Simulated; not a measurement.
# Gd3SiO: one candidate of a structure search, part 2 of 2

The task: take a trial cell of Gd3SiO to zero force and stress.

DFT PBE, scalar-relativistic, plane waves, PAW.

### 4 Final relaxation

The end of the coarse run is made exact in the group found at a tolerance of 0.06 Å and reduced to its primitive cell.

input.yaml

```yaml
crystal:
  lattice:
    - [4.7263638681, 0.0, 0.0]
    - [0.0, 4.7263638681, 0.0]
    - [0.0, 0.0, 4.7263638681]
  atoms:
    - { symbol: Gd, position: [0.5, 0.0, 0.0], spin: 7.42 }
    - { symbol: Gd, position: [0.0, 0.5, 0.0], spin: 7.42 }
    - { symbol: Gd, position: [0.0, 0.0, 0.5], spin: 7.42 }
    - { symbol: Si, position: [0.5, 0.5, 0.5] }
    - { symbol: O, position: [0.0, 0.0, 0.0] }
basis:
  ecutwfc: 420
kpoints:
  mp_grid: { grid: [8, 8, 8] }
hamiltonian:
  xc: pbe
scf:
  occupations: { method: gaussian, width: 0.1 }
output:
  forces: true
  stress: true
  eigenvalues: true
  populations: true
magnetization:
  spin_polarized: true
relax:
  adjacent_minimum: "off"
  f_tol: 0.01
  max_steps: 80
  cell: { stress_tol: 0.05 }
```

Launch:

```
> dft run input.yaml --threads 1 --pin off --max-ram 2560MiB --backend cpu --events-out ev --progress --plain --runs-dir out
```

What it wrote, cut to the lines that bear on the results:

```text
Warning: RAYON_NUM_THREADS=1 ignored (pool sized by the plan → 1); use --threads N
Gd: projections on atomic orbitals take those of the free atom [Kr 4d10] 4f7 5s2 5p6 5d1 6s2, of charge +0.00 (hamiltonian.pseudopotentials.projection_atoms); the dataset's partial waves leave at most 2.5e-4 of an orbital's norm unspanned inside its sphere
[...]
Pseudopotentials: kind: paw
Pseudopotential: Gd, paw, valence charge 18, recommended cutoff 420 eV (normal), Gd.paw
Pseudopotential: Si, paw, valence charge 4, recommended cutoff 420 eV (normal), Si.paw
Pseudopotential: O, paw, valence charge 6, recommended cutoff 420 eV (normal), O.paw
Functional definition: PBE
[...]
Crystal: 5 atoms, lattice volume = 105.580 Å³
Basis set: ecut = 420 eV, 2103 PW (Γ), exchange–correlation on 64×64×64 points (8 copies of the dense FFT grid, shifted against one another)
[...]
  F+E_penalty+E_count = -29204.10318774 eV   max|allowed force component| = 5.509e-30 eV/Å   (the final SCF, on the basis selected at the relaxed cell)
  cell:  # Å, volume = 105.7121 Å³
    - [4.728335046747364, -4.012354050806741e-35, 1.6049416203226965e-35]
    - [-2.407412430484045e-35, 4.728335046747364, 0.0]
    - [1.6049416203226965e-35, 0.0, 4.728335046747364]
  atoms:
    - { symbol: Gd, position: [0.5, -1.425937811680253e-38, -8.621949554299564e-39] }
    - { symbol: Gd, position: [3.581425179779077e-38, 0.5, 1.790712596745769e-38] }
    - { symbol: Gd, position: [-7.030205027688422e-38, -9.384660476082799e-38, 0.5] }
    - { symbol: Si, position: [0.5, 0.5, 0.5] }
    - { symbol: O, position: [1.591744516728228e-38, 4.04568401479801e-38, -3.8467159543299836e-38] }
--- Löwdin populations: 5 sites ---
  site symbol       q [e]    m [muB]
     0     Gd     17.6726     7.1578
     1     Gd     17.6726     7.1578
     2     Gd     17.6726     7.1578
     3     Si      4.3818    -0.1717
     4      O      6.4799     0.0021
  spilling = 0.001884 (of n_electrons = 64.000000)
```

It took 4.1 min on 1 thread of AMD EPYC (Zen 3), shared host; peak memory 0.61 GiB.

The steps of the relaxation:

```csv
step,E - E(step 1) (eV/cell),largest force component (eV/Å),pressure (GPa),volume (Å³)
1,0.0000,0.0000,0.10,105.58
2,0.0002,0.0000,-0.07,105.80
3,0.0001,0.0000,0.00,105.71
4,-0.0001,0.0000,0.00,105.71
```

Step 1 is the start. Step 4 repeats the geometry before it on a plane-wave basis chosen anew for that cell, so its energy need not be comparable with the rows above.

|  | before | after | change |
| --- | --- | --- | --- |
| a (Å) | 4.726 | 4.728 | 0.0 % |
| b (Å) | 4.726 | 4.728 | 0.0 % |
| c (Å) | 4.726 | 4.728 | 0.0 % |
| volume (Å³/atom) | 21.12 | 21.14 | +0.1 % |
| shortest distance (Å) | 2.363 | 2.364 | 0.0 % |
| space group (0.01 Å) | Pm-3m | Pm-3m | same |

Forces and stress were held to the start's 48 operations: a distortion of lower symmetry was not tested.

By site:

```
atom  moment in the atom's sphere (μB)  Löwdin electrons
 Gd1                              6.79             17.67
 Gd2                              6.79             17.67
 Gd3                              6.79             17.67
 Si4                             -0.12              4.38
  O5                              0.00              6.48
```

### 5 Summary of results

What follows sums up all 2 parts. Changes of volume or cell count from the first structure of part 1.

```
                                                              quantity                                                                      value
                                symmetry at the end (tolerance 0.05 Å)                                                space group Pm-3m (No. 221)
                                                     conventional cell  a = 4.728 Å, b = 4.728 Å, c = 4.728 Å, α = 90.00°, β = 90.00°, γ = 90.00°
                                                                volume                                                              21.14 Å³/atom
energy over the elements (uncorrected; H, N, O, F and Cl as molecules)                                                              -1.33 eV/atom
                                                       gap on the mesh                                                               none (metal)
                                                          total moment                                                              21.30 μB/cell
```

**Reading.** The symmetry goes from space group P4mm (No. 99) to space group Pm-3m (No. 221), and the volume per atom grows by 5.7 % from the first guess. A negative formation energy is needed for stability but isn't enough; other structures and compounds were not set against it here. No finished test with a distortion of lower symmetry is shown, so the end may be a saddle point. Spin-orbit coupling is left out for Gd. The open f shell has no Hubbard U here, which places its levels poorly. Other magnetic orders were not searched.
